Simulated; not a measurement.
**Al3Bi2N: a single-point run**

Wanted: a converged single-point run for Al3Bi2N, and a check of what comes out. The structure is shown as the input types it. The cell is built on a prototype (ordering on zincblende) and needn't be the phase found in nature.

Method: density functional or hybrid calculation with the settings of its input, plane waves (as first typed).

## Step 1: The starting structure

It takes space group P3m1 (No. 156, trigonal). Conventional cell: a = 3.959 Å, b = 3.959 Å, c = 10.408 Å, α = 90.00°, β = 90.00°, γ = 120.00°. N (site symmetry 3m) has 4 Al at 1.84 to 2.31 Å as nearest neighbours. Bi (site symmetry 3m) has 4 Al at 2.64 to 2.79 Å as nearest neighbours. Around Bi (site symmetry 3m) lie 4 Al at 2.69 to 2.70 Å. Al (site symmetry 3m) has 3 N at 2.31 Å as nearest neighbours. Around Al (site symmetry 3m) lie 4 Bi at 2.64 to 2.70 Å. Al (site symmetry 3m) has 1 N at 1.84 Å as nearest neighbours.

Structure file:

```
N Bi Al
1.0
     3.95910    0.00000    0.00000
    -1.97955    3.42868    0.00000
     0.00000    0.00000   10.40801
N Bi Al
1 2 3
Direct
  0.00000 0.00000 0.99736
  0.33333 0.66667 0.29663
  0.66667 0.33333 0.68354
  0.33333 0.66667 0.02829
  0.66667 0.33333 0.42394
  0.00000 0.00000 0.82023
```

## Step 2: Input and run

File input.yaml:

```yaml
crystal:
  lattice:
    - [3.9590959367, 0.0, 0.0]
    - [-1.9795479684, 3.4286776571, 0.0]
    - [0.0, 0.0, 10.4080054833]
  atoms:
    - { symbol: "N", position: [0.0, 0.0, -0.0026360878] }
    - { symbol: Bi, position: [0.3333333333, 0.6666666667, 0.2966296383] }
    - { symbol: Bi, position: [0.6666666667, 0.3333333333, 0.6835391787] }
    - { symbol: Al, position: [0.3333333333, 0.6666666667, 0.0282912051] }
    - { symbol: Al, position: [0.6666666667, 0.3333333333, 0.4239449183] }
    - { symbol: Al, position: [0.0, 0.0, 0.8202311473] }
kpoints:
  mp_grid: { grid: [6, 6, 2] }
hamiltonian:
  xc: pbesol
scf:
  occupations: { method: fermi_dirac, width: 0.02 }
  n_extra_bands: 5
  mixing: { beta: 0.005 }
  max_iter: 77
output:
  forces: true
  stress: true
  eigenvalues: true
```

The run is started by

```console
> dft run input.yaml --threads 4 --pin off --max-ram 4608MiB --backend cpu --events-out ev --progress --plain --runs-dir out
```

What happens when this is run?

The run converged and reported no error. That alone doesn't make the input a sound one.

Look at the input: scf.mixing.beta is 0.005. The risk: mixing too weak. Here it converged all the same; such a setting changes the road, not the converged state.

The test: delete scf.mixing.beta (the default then holds).

Of two timed runs behind this (inputs of 6 atoms), the shorter took 2.8 s of wall time and the longer 2.9 s, on 4 threads of Arm Neoverse N1. Among them: PBEsol single point, 2.8 s. The hosts were shared, so the times are rough. The program was a development build.
